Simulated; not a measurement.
# H3InS2: molecular dynamics

The plan is to follow the molecule's vibrations and see whether its bonds hold. The start is relaxed first. Runs: 150 steps of 0.5 fs under a Langevin thermostat at 200 K; 150 steps of 1 fs under a Langevin thermostat at 700 K. SMILES of the start: [SH][InH][SH].

Method: RKS B3LYP-D4/def2-SVP.

## (1) The system as given

Bond lengths: S1–In2 2.419 Å, In2–S3 2.409 Å, S1–H4 1.325 Å, In2–H5 1.736 Å, S3–H6 1.331 Å. Angles: S1–In2–S3 113.3°, S1–In2–H5 120.8°, S3–In2–H5 125.9°, In2–S1–H4 94.1°, In2–S3–H6 88.3°.

Coordinates:

```xyz
6

S    -0.7206   -1.7429    0.1162
In    0.3067    0.3718   -0.4547
S     0.3244    1.9465    1.3682
H    -0.5575   -2.2568   -1.0942
H     0.9438    0.6484   -2.0454
H    -0.2969    1.0331    2.1099
```

## (2) Preparing the start

File input.yaml:

```yaml
crystal:
  periodic: [false, false, false]
  atoms:
    - { symbol: S, position_ang: [-0.72056, -1.74292, 0.11621] }
    - { symbol: In, position_ang: [0.30672, 0.37175, -0.45475] }
    - { symbol: S, position_ang: [0.32439, 1.94646, 1.36822] }
    - { symbol: H, position_ang: [-0.5575, -2.25678, -1.09418] }
    - { symbol: H, position_ang: [0.94381, 0.64842, -2.04537] }
    - { symbol: H, position_ang: [-0.29686, 1.03307, 2.10986] }
basis:
  gaussian: { orbitals: def2-SVP }
hamiltonian:
  xc: b3lyp
  dispersion: d4
relax:
  f_tol: 0.02
  max_steps: 40
scf:
  lower_state_search: "off"
output:
  orbitals: {}
```

On the command line:

```bash
$ dft run input.yaml --threads 1 --pin off --max-ram 2048MiB --backend cpu --events-out ev --progress --plain --runs-dir out
```

Output, shortened:

```text
Warning: RAYON_NUM_THREADS=1 ignored (pool sized by the plan → 1); use --threads N
[...]
Functional definition: B3LYP
[...]
870 factors; integrals over basis functions are off by at most 3.3e-4 eV
[...]
mean field -26890.88105586 eV, -988.2216515090 hartree, gradient 3.0e-6 eV, S^2 0.000000; 0 other end points of the search recorded, 0 dependent functions left out
[...]
reference -26890.88130033 eV, -988.2216604929 hartree; 28, 28 occupied and 49, 49 virtual orbitals, 870 factors
relax step   1: F+E_penalty+E_count = -26891.10941177 eV  Δ(F+E_penalty+E_count) = +0.000e0 eV  max|allowed force component| = 8.144e-1 eV/Å  Δτ_max = 0.0000 Å  (13 SCF iters, accepted)
[...]
relax step   4: F+E_penalty+E_count = -26891.14718920 eV  Δ(F+E_penalty+E_count) = -5.411e-3 eV  max|allowed force component| = 4.797e-2 eV/Å  Δτ_max = 0.0427 Å  (18 SCF iters, accepted)
[...]
relax step   5: F+E_penalty+E_count = -26891.14723612 eV  Δ(F+E_penalty+E_count) = -4.691e-5 eV  max|allowed force component| = 1.833e-2 eV/Å  Δτ_max = 0.0309 Å  (17 SCF iters, accepted)
Total energy: -26891.14748186 eV, -988.2314424841 hartree
Atom 0 at    -0.735259    -1.769473     0.112155 Å, force     0.005905     0.018333    -0.004245 eV/Å
Atom 1 at     0.305272     0.340906    -0.486619 Å, force    -0.015578    -0.008241     0.009485 eV/Å
Atom 2 at     0.317561     1.941411     1.330768 Å, force     0.010800    -0.005358    -0.002639 eV/Å
Atom 3 at    -0.569211    -2.306558    -1.119820 Å, force     0.006396    -0.005503    -0.003412 eV/Å
Atom 4 at     0.967134     0.700218    -2.033697 Å, force    -0.001998    -0.001757     0.000390 eV/Å
Atom 5 at    -0.285497     1.093497     2.197203 Å, force    -0.005524     0.002526     0.000420 eV/Å
Dipole moment:     0.051344    -0.119585    -0.289703 e Å
Checks for a lower state left out: stability, starts, cluster_reference, orbital_swaps, neighbouring_geometries, increment
```

Run time: 14 s. Hardware: 1 thread of Intel Xeon Platinum 8488C (Sapphire Rapids), shared host; peak memory 0.18 GiB.

Relaxation path:

| step | energy from step 1 (eV) | largest force component (eV/Å) |
| --- | --- | --- |
| 1 | 0.0000 | 0.8144 |
| 2x | 0.0004 | 0.4653 |
| 3 | -0.0324 | 0.3642 |
| 4 | -0.0378 | 0.0480 |
| 5 | -0.0378 | 0.0183 |

Step 1 is the start. 1 step was tried and not accepted (marked x).

After: Bond lengths: S1–In2 2.428 Å, In2–S3 2.422 Å, S1–H4 1.354 Å, In2–H5 1.721 Å, S3–H6 1.354 Å. Angles: S1–In2–S3 113.1°, S1–In2–H5 124.6°, S3–In2–H5 122.3°, In2–S1–H4 93.9°, In2–S3–H6 93.7°.

## (3) Run 1

150 steps of 0.5 fs under a Langevin thermostat at 200 K, from the relaxed start.

File input.yaml:

```yaml
crystal:
  periodic: [false, false, false]
  atoms:
    - { symbol: S, position_ang: [-0.735259, -1.769473, 0.112155] }
    - { symbol: In, position_ang: [0.305272, 0.340906, -0.486619] }
    - { symbol: S, position_ang: [0.317561, 1.941411, 1.330768] }
    - { symbol: H, position_ang: [-0.569211, -2.306558, -1.11982] }
    - { symbol: H, position_ang: [0.967134, 0.700218, -2.033697] }
    - { symbol: H, position_ang: [-0.285497, 1.093497, 2.197203] }
basis:
  gaussian: { orbitals: def2-SVP }
hamiltonian:
  xc: b3lyp
  dispersion: d4
md:
  timestep: 0.5
  n_steps: 150
  ensemble: nvt_langevin
  temperature: 200.0
  initial_velocities: maxwell_boltzmann
  seed: 750701
  friction: 0.02
scf:
  lower_state_search: "off"
```

On the command line:

```bash
$ dft run input.yaml --threads 1 --pin off --max-ram 2048MiB --backend cpu --events-out ev --progress --plain --runs-dir out
```

Output, shortened:

```text
Warning: RAYON_NUM_THREADS=1 ignored (pool sized by the plan → 1); use --threads N
[...]
[... 1 set-up line as earlier in the session ...]
[...]
871 factors; integrals over basis functions are off by at most 3.6e-4 eV
[...]
mean field -26890.92048115 eV, -988.2231003616 hartree, gradient 3.0e-6 eV, S^2 0.000000; 0 other end points of the search recorded, 0 dependent functions left out
[...]
reference -26890.92072689 eV, -988.2231093924 hartree; 28, 28 occupied and 49, 49 virtual orbitals, 871 factors
md step     0: t =     0.00 fs  T =   166.7 K  F+E_penalty+E_count = -26891.14723548 eV  E_kin = 0.129260 eV  (13 SCF iters)
[...]
md step    19: t =     9.50 fs  T =    88.0 K  F+E_penalty+E_count = -26891.12139700 eV  E_kin = 0.068245 eV  (13 SCF iters)
[...]
md step    38: t =    19.00 fs  T =   121.1 K  F+E_penalty+E_count = -26891.10274885 eV  E_kin = 0.093911 eV  (13 SCF iters)
[...]
md step    57: t =    28.50 fs  T =   202.7 K  F+E_penalty+E_count = -26891.08493279 eV  E_kin = 0.157211 eV  (19 SCF iters)
[...]
md step    74: t =    37.00 fs  T =   188.3 K  F+E_penalty+E_count = -26891.03098791 eV  E_kin = 0.146047 eV  (13 SCF iters)
md step    75: t =    37.50 fs  T =   185.6 K  F+E_penalty+E_count = -26891.03217569 eV  E_kin = 0.143948 eV  (14 SCF iters)
```

## (4) More of the same log: dynamics from the start

The log, continued, shortened:

```text
md step    76: t =    38.00 fs  T =   192.4 K  F+E_penalty+E_count = -26891.03362433 eV  E_kin = 0.149198 eV  (19 SCF iters)
[...]
md step    94: t =    47.00 fs  T =   172.9 K  F+E_penalty+E_count = -26891.04046686 eV  E_kin = 0.134123 eV  (13 SCF iters)
[...]
md step   112: t =    56.00 fs  T =   156.0 K  F+E_penalty+E_count = -26891.00971315 eV  E_kin = 0.120958 eV  (13 SCF iters)
[...]
md step   130: t =    65.00 fs  T =   180.9 K  F+E_penalty+E_count = -26891.02586247 eV  E_kin = 0.140318 eV  (19 SCF iters)
[...]
md step   148: t =    74.00 fs  T =   230.6 K  F+E_penalty+E_count = -26891.06845437 eV  E_kin = 0.178823 eV  (18 SCF iters)
[...]
md step   149: t =    74.50 fs  T =   220.0 K  F+E_penalty+E_count = -26891.06676425 eV  E_kin = 0.170651 eV  (18 SCF iters)
[...]
md step   150: t =    75.00 fs  T =   205.7 K  F+E_penalty+E_count = -26891.06504224 eV  E_kin = 0.159500 eV  (18 SCF iters)
Total energy: -26891.06528893 eV, -988.2284219495 hartree
Atom 0 at    -0.857614    -1.833065    -0.066998 Å, force     0.296124     0.726933     0.131040 eV/Å
Atom 1 at     0.311843     0.347053    -0.395122 Å, force    -0.024743    -0.344737    -0.225215 eV/Å
Atom 2 at     0.522584     2.045620     1.325044 Å, force     0.216707     0.206111    -0.492084 eV/Å
Atom 3 at    -0.377696    -2.231937    -1.261745 Å, force     0.002807    -0.124911    -0.162680 eV/Å
Atom 4 at     1.097702     0.717764    -1.915318 Å, force    -0.147995    -0.105340     0.179605 eV/Å
Atom 5 at    -0.063946     1.307052     2.258903 Å, force    -0.342900    -0.358055     0.569334 eV/Å
Dipole moment:     0.046232    -0.088431    -0.164281 e Å
Checks for a lower state left out: stability, starts, cluster_reference, orbital_swaps, neighbouring_geometries, increment
```

Run time: 7.1 min. Hardware: 1 thread of Intel Xeon Platinum 8488C (Sapphire Rapids), shared host; peak memory 0.26 GiB.

## (5) What the atoms did

One step in 11; energies are changes from step 0:

| time (fs) | T (K) | potential energy change (meV/atom) |
| --- | --- | --- |
| 0.0 | 167 | 0.0 |
| 5.5 | 96 | 1.8 |
| 11.0 | 111 | 5.1 |
| 16.5 | 110 | 5.9 |
| 22.0 | 184 | 7.0 |
| 27.5 | 185 | 9.6 |
| 33.0 | 223 | 12.5 |
| 38.5 | 194 | 18.7 |
| 44.0 | 147 | 20.2 |
| 49.5 | 202 | 16.6 |
| 55.0 | 177 | 20.8 |
| 60.5 | 150 | 24.4 |
| 66.0 | 190 | 18.9 |
| 71.5 | 168 | 14.7 |
| 75.0 | 206 | 13.7 |

time (fs), T (K) and a bar:
```
      0.0        167 ##############
      3.5        130 #######
      6.5         95 
     10.0        101 #
     13.0        118 ####
     16.5        110 ###
     19.5        131 #######
     23.0        169 ##############
     26.0        150 ###########
     29.5        206 ######################
     32.5        218 ########################
     36.0        205 #####################
     39.0        208 ######################
     42.5        145 ##########
     45.5        188 ##################
     49.0        178 ################
     52.0        249 ##############################
     55.5        168 ##############
     58.5        143 #########
     62.0        158 ############
     65.0        181 #################
     68.5        230 ##########################
     71.5        168 ##############
     75.0        206 ######################
```

## (6) Snapshots as a file

Extended XYZ, with forces in eV/Å:

```xyz
6
time_fs=9.5 T=88 dE=0.0258
S    -0.746   -1.759    0.093   -0.040   -0.212   -0.024
In    0.304    0.333   -0.471    0.063    0.110   -0.314
S     0.328    1.959    1.302   -0.020    0.204    0.349
H    -0.507   -2.319   -1.119   -0.022    0.027    0.058
H     0.948    0.766   -2.033   -0.073   -0.096    0.248
H    -0.268    1.244    2.299    0.093   -0.032   -0.316
6
time_fs=19.0 T=121 dE=0.0445
S    -0.766   -1.752    0.075   -0.014   -0.240    0.003
In    0.305    0.325   -0.454   -0.196    0.199    0.356
S     0.341    1.986    1.293   -0.047    0.063    0.380
H    -0.449   -2.241   -1.148   -0.075   -0.109    0.016
H     0.868    0.796   -1.970    0.225    0.052   -0.435
H    -0.215    1.261    2.308    0.108    0.036   -0.321
6
time_fs=28.0 T=194 dE=0.0598
S    -0.776   -1.767    0.054    0.130   -0.264   -0.180
In    0.303    0.324   -0.435    0.158    0.628   -0.656
S     0.360    2.016    1.294   -0.056   -0.226    0.106
H    -0.324   -2.280   -1.127   -0.171   -0.001    0.215
H     0.859    0.848   -2.032   -0.075   -0.279    0.409
H    -0.180    1.143    2.179    0.014    0.142    0.107
6
time_fs=37.5 T=186 dE=0.1151
S    -0.799   -1.800    0.031   -0.188    0.349    0.663
In    0.306    0.330   -0.417   -0.071   -0.044   -0.229
S     0.384    2.036    1.294   -0.078   -0.349   -0.060
H    -0.262   -2.452   -1.002    0.243   -0.130   -0.489
H     0.928    0.712   -1.951    0.183    0.006   -0.355
H    -0.078    1.043    2.083   -0.088    0.167    0.469
6
time_fs=47.0 T=173 dE=0.1068
S    -0.816   -1.823    0.014   -0.015    0.381    0.368
In    0.312    0.341   -0.410    0.178   -0.460   -0.750
S     0.408    2.059    1.282   -0.097   -0.270    0.121
H    -0.188   -2.563   -0.924    0.134    0.163   -0.189
H     1.068    0.576   -1.990   -0.169   -0.001    0.365
H     0.043    1.143    2.216   -0.032    0.187    0.086
6
time_fs=56.0 T=156 dE=0.1375
S    -0.834   -1.834   -0.007    0.450    0.266   -0.236
In    0.317    0.344   -0.409   -0.276   -0.783    0.442
S     0.445    2.065    1.296   -0.070   -0.074    0.398
H    -0.145   -2.485   -1.005   -0.258    0.351    0.313
H     1.134    0.478   -1.891    0.140    0.186   -0.313
H     0.108    1.374    2.436    0.014    0.054   -0.603
6
time_fs=65.5 T=190 dE=0.1173
S    -0.848   -1.842   -0.040    0.294    0.667    0.052
In    0.318    0.345   -0.402   -0.083   -0.708    0.059
S     0.490    2.059    1.312    0.066    0.173   -0.053
H    -0.223   -2.361   -1.123   -0.027   -0.013   -0.052
H     1.176    0.521   -1.910   -0.142    0.099    0.168
H     0.056    1.423    2.425   -0.108   -0.220   -0.174
6
time_fs=75.0 T=206 dE=0.0822
S    -0.858   -1.833   -0.067    0.296    0.727    0.131
In    0.312    0.347   -0.395   -0.025   -0.345   -0.225
S     0.523    2.046    1.325    0.217    0.206   -0.492
H    -0.378   -2.232   -1.262    0.003   -0.125   -0.163
H     1.098    0.718   -1.915   -0.148   -0.105    0.180
H    -0.064    1.307    2.259   -0.343   -0.358    0.569
```

Reading of run 1. Against a set 200 K the second half averages 186 K with a spread of 30 K. The bonding pattern survives the run.

(Part 1 of 2 ends here.)
